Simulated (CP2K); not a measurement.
# C2H7ISi (SMILES C[SiH](C)I): a chain of runs, part 2 of 3

CP2K 2026.2.

### 3 A geometry optimisation at GFN2-xTB (run 2)

molecule.xyz

```xyz
11

C     -0.862800     1.330600    -0.097200
Si    -0.437600    -0.482400    -0.102300
C      1.310000    -0.808700     0.452200
I     -0.701700    -1.339100    -2.394300
H     -1.586450     1.560402    -0.882131
H      0.039026     1.924830    -0.272679
H     -1.290652     1.628323     0.861659
H     -1.402400    -1.249400     0.727100
H      2.023200    -0.286200    -0.188800
H      1.445900    -0.457700     1.479700
H      1.537000    -1.875700     0.419600
```

calc.inp

```
&GLOBAL
  PROJECT_NAME calc
  RUN_TYPE GEO_OPT
  PRINT_LEVEL LOW
&END

&FORCE_EVAL
  METHOD Quickstep
  &DFT
    CHARGE 0
    MULTIPLICITY 1
    ! Quickstep
    &QS
      METHOD XTB
      EPS_DEFAULT 1.0E-10
      &XTB
        GFN_TYPE TBLITE
        &TBLITE
          METHOD GFN2
        &END
        CHECK_ATOMIC_CHARGES F
      &END
    &END
    ! cluster boundary conditions
    &POISSON
      PERIODIC NONE
      POISSON_SOLVER ANALYTIC
    &END
    ! self-consistent field
    &SCF
      SCF_GUESS ATOMIC
      EPS_SCF 1.0E-07
      MAX_SCF 150
      ADDED_MOS 2
      &DIAGONALIZATION
        ALGORITHM STANDARD
      &END
      &MIXING
        METHOD DIRECT_P_MIXING
        ALPHA 0.4
      &END
      &SMEAR ON
        METHOD FERMI_DIRAC
        ELECTRONIC_TEMPERATURE [K] 300
      &END
    &END
    ! extra output
    &PRINT
      &MOMENTS
        PERIODIC F
        REFERENCE COM
        MAX_MOMENT 1
      &END
      &MULLIKEN OFF
      &END
      &HIRSHFELD OFF
      &END
    &END
  &END
  &SUBSYS
    &CELL
      ABC [angstrom] 11.6 11.8 11.9
      PERIODIC NONE
    &END
    &TOPOLOGY
      COORD_FILE_NAME molecule.xyz
      COORD_FILE_FORMAT XYZ
      &CENTER_COORDINATES
      &END
    &END
  &END
&END

&MOTION
  &GEO_OPT
    OPTIMIZER LBFGS
    MAX_ITER 100
    MAX_FORCE 4.5E-04
    RMS_FORCE 3.0E-04
  &END
  &PRINT
    &TRAJECTORY
      &EACH
        GEO_OPT 1
      &END
    &END
    &FORCES ON
      &EACH
        GEO_OPT 1
      &END
    &END
    &RESTART OFF
    &END
    &RESTART_HISTORY OFF
    &END
  &END
&END
```

Command:

```
$ OMP_NUM_THREADS=1 cp2k.psmp calc.inp > calc.out
```

The log of the run:

```text
CP2K| version string:                                       CP2K version 2026.2
 CP2K| Input file name                                                  calc.inp

 GLOBAL| Basis set file name                                           BASIS_SET
 GLOBAL| Potential file name                                           POTENTIAL
 GLOBAL| Coordinate file name                                       molecule.xyz
 GLOBAL| Method name                                                        CP2K
 GLOBAL| Project name                                                       calc
 GLOBAL| Run type                                                        GEO_OPT
 GLOBAL| FFT library                                                       FFTW3
 GLOBAL| Diagonalization library                                       ScaLAPACK
 GLOBAL| Global print level                                                  LOW
 GLOBAL| Total number of message passing processes                             1
 GLOBAL| Number of threads for this process                                    1
 GLOBAL| CPU model name                                                  UNKNOWN

 GENERATE|  Preliminary Number of Bonds generated:                             0
 GENERATE|  Achieved consistency in connectivity generation.

                  #####   #####        #     #   #     #       #
                 #     # #     #      #    ##### #     #   # #####  ####
                 #     # #           #       #   ###   #       #   #    #
                 #     #  #####     #        #   #  #  #   #   #   ######
                 #   # #       #   #         #   #   # #   #   #   #
                 #    #  #     #  #          #   #  #  # # #   #    #   #
                  #### #  #####  #           #   ###   ##  #   #     ###

                                   GFN2-xTB
                                 Version 0.0

 TOTAL NUMBERS AND MAXIMUM NUMBERS

  Total number of            - Atomic kinds:                                   4
                             - Atoms:                                         11
                             - Shell sets:                                    17
                             - Shells:                                        17
                             - Primitive Cartesian functions:                 59
                             - Cartesian basis functions:                     35
                             - Spherical basis functions:                     33

  Maximum angular momentum of the orbital basis functions:                     2

 SCF PARAMETERS         Density guess:                                    ATOMIC
                        --------------------------------------------------------
                        max_scf:                                             150
                        max_scf_history:                                       0
                        max_diis:                                              4
                        --------------------------------------------------------
                        eps_scf:                                        1.00E-07
                        eps_scf_history:                                0.00E+00
                        eps_diis:                                       1.00E-01
                        eps_eigval:                                     1.00E-05
                        --------------------------------------------------------
                        level_shift [a.u.]:                             0.000000
                        added MOs                                        20    0
                        --------------------------------------------------------
                        Mixing method:                           DIRECT_P_MIXING
                        --------------------------------------------------------
                        Smear method:                                FERMI_DIRAC
                        Electronic temperature [K]:                        300.0
                        Electronic temperature [a.u.]:                  9.50E-04
                        Accuracy threshold:                             1.00E-10
                        --------------------------------------------------------
                        No outer SCF

 *******************************************************************************
 ***                     STARTING GEOMETRY OPTIMIZATION                      ***
 ***                                 L-BFGS                                  ***
 *******************************************************************************

 L-BFGS| RUNNING THE L-BFGS-B CODE
 L-BFGS| Machine precision = 2.220D-16

 L-BFGS| N =           33    M =            5
 L-BFGS| This problem is unconstrained.

 L-BFGS| At X0         0 variables are exactly at the bounds

 --------------------------
 OPTIMIZATION STEP:      1
 --------------------------

 Extrapolation method: initial_guess

 Number of electrons:                                                         26
 Number of occupied orbitals:                                                 13
 Number of molecular orbitals:                                                33

 Number of orbital functions:                                                 33
 Number of independent orbital functions:                                     33

 SCF WAVEFUNCTION OPTIMIZATION

[... 63 lines left out ...]
  Step     Update method      Time    Convergence         Total energy    Change
[... 76 lines left out ...]
  Repulsive potential energy:                                   0.15584929536390
[... 53 lines left out ...]
  Non-self consistent dispersion energy:                        0.00001310374254
[... 58 lines left out ...]
  Step     Update method      Time    Convergence         Total energy    Change
[... 53 lines left out ...]
 OPT| Convergence limit for RMS step size                           0.0015000000
[... 60 lines left out ...]
 TB_DIPOLE| Moment [a.u.]           0.05416793       0.25276155       0.75449485
[... 73 lines left out ...]
  Electronic entropic energy:                                  -0.00000000000000
[... 71 lines left out ...]
  *** SCF run converged in    12 steps ***
[... 37 lines left out ...]
 OPT| RMS step size is converged                                              NO
[... 58 lines left out ...]
 TB_DIPOLE| Moment [Debye]          0.13810954       0.64736313       1.89727473
[... 73 lines left out ...]
  Fermi energy:                                                -0.23556736019723
[... 75 lines left out ...]
  Core Hamiltonian energy:                                    -13.58881136951554
[... 38 lines left out ...]
 OPT| Convergence limit for maximum gradient                        0.0004500000
[... 58 lines left out ...]
 TB_DIPOLE| Derivative [a.u.]       0.00000000       0.00000000       0.00000000
[... 72 lines left out ...]
  Total energy:                                               -13.42913377729954
[... 72 lines left out ...]
  Repulsive potential energy:                                   0.14631716004595
[... 38 lines left out ...]
 OPT| Maximum gradient is converged                                           NO
[... 65 lines left out ...]
 OPT| Total energy [hartree]                                      -13.4291521652
[... 65 lines left out ...]
  Total energy (extrapolated to T->0):                        -13.42916374845040
[... 72 lines left out ...]
  Electrostatic energy:                                         0.02068452157710
[... 40 lines left out ...]
 OPT| Convergence limit for RMS gradient                            0.0003000000
[... 65 lines left out ...]
 OPT| Convergence limit for maximum step size                       0.0030000000
[... 59 lines left out ...]
 TB_DIPOLE| Dipole type                                             non-periodic
[... 69 lines left out ...]
  Self-consistent dispersion energy:                           -0.00722584967372
[... 40 lines left out ...]
 OPT| RMS gradient is converged                                              YES
[... 68 lines left out ...]
 OPT| Maximum step size is converged                                          NO
[... 60 lines left out ...]
 TB_DIPOLE| Ref. Point [Bohr]       9.77971142       9.41783565       8.96437023
[... 71 lines left out ...]
  Non-self consistent dispersion energy:                        0.00001366105393
[... 58 lines left out ...]
  Step     Update method      Time    Convergence         Total energy    Change
[... 51 lines left out ...]
 OPT| Convergence limit for RMS step size                           0.0015000000
[... 57 lines left out ...]
 TB_DIPOLE| Moment [a.u.]           0.02637086       0.24336128       0.77584932
[... 71 lines left out ...]
  Electronic entropic energy:                                  -0.00000000000000
[... 72 lines left out ...]
  *** SCF run converged in    13 steps ***
[... 37 lines left out ...]
 OPT| RMS step size is converged                                              NO
[... 59 lines left out ...]
 TB_DIPOLE| Moment [Debye]          0.05397574       0.60444338       1.96662727
[... 64 lines left out ...]
 OPT| Convergence limit for maximum step size                       0.0030000000
[... 61 lines left out ...]
 TB_DIPOLE| Dipole type                                             non-periodic
[... 70 lines left out ...]
  Self-consistent dispersion energy:                           -0.00722688142391
[... 40 lines left out ...]
 OPT| RMS gradient is converged                                              YES
[... 67 lines left out ...]
 OPT| Maximum step size is converged                                          NO
[... 61 lines left out ...]
 TB_DIPOLE| Ref. Point [Bohr]       9.79840108       9.43742916       8.94077667
[... 69 lines left out ...]
  Non-self consistent dispersion energy:                        0.00001353732369
[... 1 line left out ...]
  Electronic entropic energy:                                  -0.00000000000000
  Fermi energy:                                                -0.23490224407705

  Total energy:                                               -13.42973897551654
  Total energy (extrapolated to T->0):                        -13.42973897551654

 TB_DIPOLE| Dipole type                                             non-periodic
 TB_DIPOLE| Ref. Point [Bohr]       9.79857341       9.43724374       8.94107690
 TB_DIPOLE| Moment [a.u.]           0.01439412       0.23387779       0.77602069
 TB_DIPOLE| Moment [Debye]          0.03658619       0.59445798       1.97244765
 TB_DIPOLE| Derivative [a.u.]       0.00000000       0.00000000       0.00000000

 ENERGY| Total FORCE_EVAL ( QS ) energy [hartree]            -13.429738975516541

 L-BFGS| At iterate   43    f= -1.34297D+01    |proj g|=  3.71728D-04

 OPT| **************************************************************************
 OPT| Step number                                                             43
 OPT| Optimization method                                                  LBFGS
 OPT| Total energy [hartree]                                      -13.4297389755
 OPT| Effective energy change [hartree]                            -0.0000034898
 OPT| Decrease in energy                                                     YES
 OPT| Used time [s]                                                        0.027
 OPT|
 OPT| Maximum step size                                             0.0014465092
 OPT| Convergence limit for maximum step size                       0.0030000000
 OPT| Maximum step size is converged                                         YES
 OPT|
 OPT| RMS step size                                                 0.0005625984
 OPT| Convergence limit for RMS step size                           0.0015000000
 OPT| RMS step size is converged                                             YES
 OPT|
 OPT| Maximum gradient                                              0.0003717282
 OPT| Convergence limit for maximum gradient                        0.0004500000
 OPT| Maximum gradient is converged                                          YES
 OPT|
 OPT| RMS gradient                                                  0.0001295385
 OPT| Convergence limit for RMS gradient                            0.0003000000
 OPT| RMS gradient is converged                                              YES
 OPT| **************************************************************************
 OPT| Estimated peak process memory after this step [MiB]                    141

 *******************************************************************************
 ***                    GEOMETRY OPTIMIZATION COMPLETED                      ***
 *******************************************************************************

 write_final_structure: Optimization converged, writing XYZ file gladly:
  calc-FINAL-1_43.xyz

 write_final_structure: Optimization converged, writing CIF file gladly:
  calc-FINAL-1_43.cif

 write_final_structure: Done!

                    Reevaluating energy at the minimum

 Extrapolation method: ASPC

 Number of electrons:                                                         26
 Number of occupied orbitals:                                                 13
 Number of molecular orbitals:                                                33

 Number of orbital functions:                                                 33
 Number of independent orbital functions:                                     33

 SCF WAVEFUNCTION OPTIMIZATION

  Step     Update method      Time    Convergence         Total energy    Change
  ------------------------------------------------------------------------------
     1 TBLite/Diag 0.40E+00    0.0     0.00000002       -13.4297389755 -1.34E+01

  *** SCF run converged in     1 steps ***

  Core Hamiltonian energy:                                    -13.58959148594184
  Repulsive potential energy:                                   0.14652357627375
  Electrostatic energy:                                         0.02054479043889
  Self-consistent dispersion energy:                           -0.00722939361102
  Non-self consistent dispersion energy:                        0.00001353732369
  Correction for halogen bonding:                               0.00000000000000
  Electronic entropic energy:                                  -0.00000000000000
  Fermi energy:                                                -0.23490224766946

  Total energy:                                               -13.42973897551654
  Total energy (extrapolated to T->0):                        -13.42973897551654

 TB_DIPOLE| Dipole type                                             non-periodic
 TB_DIPOLE| Ref. Point [Bohr]       9.79857341       9.43724374       8.94107690
 TB_DIPOLE| Moment [a.u.]           0.01439413       0.23387773       0.77602062
 TB_DIPOLE| Moment [Debye]          0.03658622       0.59445784       1.97244748
 TB_DIPOLE| Derivative [a.u.]       0.00000000       0.00000000       0.00000000

 ENERGY| Total FORCE_EVAL ( QS ) energy [hartree]            -13.429738975516536

 MEMORY| Estimated peak process memory [MiB]                                 141

 -------------------------------------------------------------------------------
 -                                                                             -
 -                                T I M I N G                                  -
 -                                                                             -
 -------------------------------------------------------------------------------
 SUBROUTINE                       CALLS  ASD         SELF TIME        TOTAL TIME
                                MAXIMUM       AVERAGE  MAXIMUM  AVERAGE  MAXIMUM
 CP2K                                 1  1.0    0.002    0.002    1.487    1.487
 cp_geo_opt                           1  2.0    0.000    0.000    1.480    1.480
 geoopt_lbfgs                         1  3.0    0.001    0.001    1.480    1.480
 cp_opt_gopt_step                    43  4.0    0.005    0.005    1.471    1.471
 cp_eval_at                          48  5.0    0.005    0.005    1.464    1.464
 qs_forces                           47  6.0    0.003    0.003    1.451    1.451
 qs_energies                         48  7.0    0.002    0.002    1.319    1.319
 scf_env_do_scf                      48  8.0    0.001    0.001    1.071    1.071
 scf_env_do_scf_inner_loop          629  9.0    0.135    0.135    1.068    1.068
 qs_scf_new_mos                     629 10.0    0.005    0.005    0.666    0.666
 cp_dbcsr_plus_fm_fm_t              724 11.9    0.006    0.006    0.382    0.382
 calculate_dm_sparse                677 11.0    0.003    0.003    0.360    0.360
 dbcsr_multiply_generic             949 13.0    0.021    0.021    0.335    0.335
 rebuild_ks_matrix                  676 10.8    0.001    0.001    0.235    0.235
 build_tblite_ks_matrix             676 11.8    0.217    0.217    0.233    0.233
 -------------------------------------------------------------------------------

 -------------------------------------------------------------------------------
```

Run time: 1.7 s. Hardware: 1 thread of Arm Neoverse V2, shared host.

Step by step:

| step | energy from the first frame kept (eV) | largest force (eV/Å) |
| --- | --- | --- |
| 1 | 0.0000 | 0.1926 |
| 3 | -0.0130 | 0.1449 |
| 5 | -0.0162 | 0.0827 |
| 7 | -0.0178 | 0.0810 |
| 9 | -0.0187 | 0.0643 |
| 11 | -0.0191 | 0.0340 |
| 13 | -0.0197 | 0.0745 |
| 15 | -0.0204 | 0.0365 |
| 17 | -0.0214 | 0.0567 |
| 19 | -0.0233 | 0.1960 |
| 21 | -0.0249 | 0.0460 |
| 23 | -0.0257 | 0.0698 |
| 25 | -0.0278 | 0.2093 |
| 27 | -0.0317 | 0.1163 |
| 29 | -0.0334 | 0.0966 |
| 31 | -0.0340 | 0.0409 |
| 33 | -0.0343 | 0.0960 |
| 35 | -0.0345 | 0.0258 |
| 37 | -0.0348 | 0.0462 |
| 39 | -0.0350 | 0.0229 |
| 41 | -0.0352 | 0.0299 |
| 43 | -0.0353 | 0.0191 |
| 44 | -0.0353 | 0.0191 |

After the run. Bond lengths: C1–Si2 1.891 Å, Si2–C3 1.892 Å, Si2–I4 2.486 Å, C1–H5 1.087 Å, C1–H6 1.087 Å, C1–H7 1.086 Å, Si2–H8 1.460 Å, C3–H9 1.087 Å, C3–H10 1.086 Å, C3–H11 1.087 Å. Some angles: C1–Si2–C3 112.5°, C1–Si2–I4 106.8°, C3–Si2–I4 107.2°, C1–Si2–H8 112.5°, C3–Si2–H8 112.3°, I4–Si2–H8 105.0°, Si2–C1–H5 110.9°, Si2–C1–H6 111.5°, Si2–C1–H7 111.3°, Si2–C3–H9 111.4°.

(Continued in part 3 of 3.)
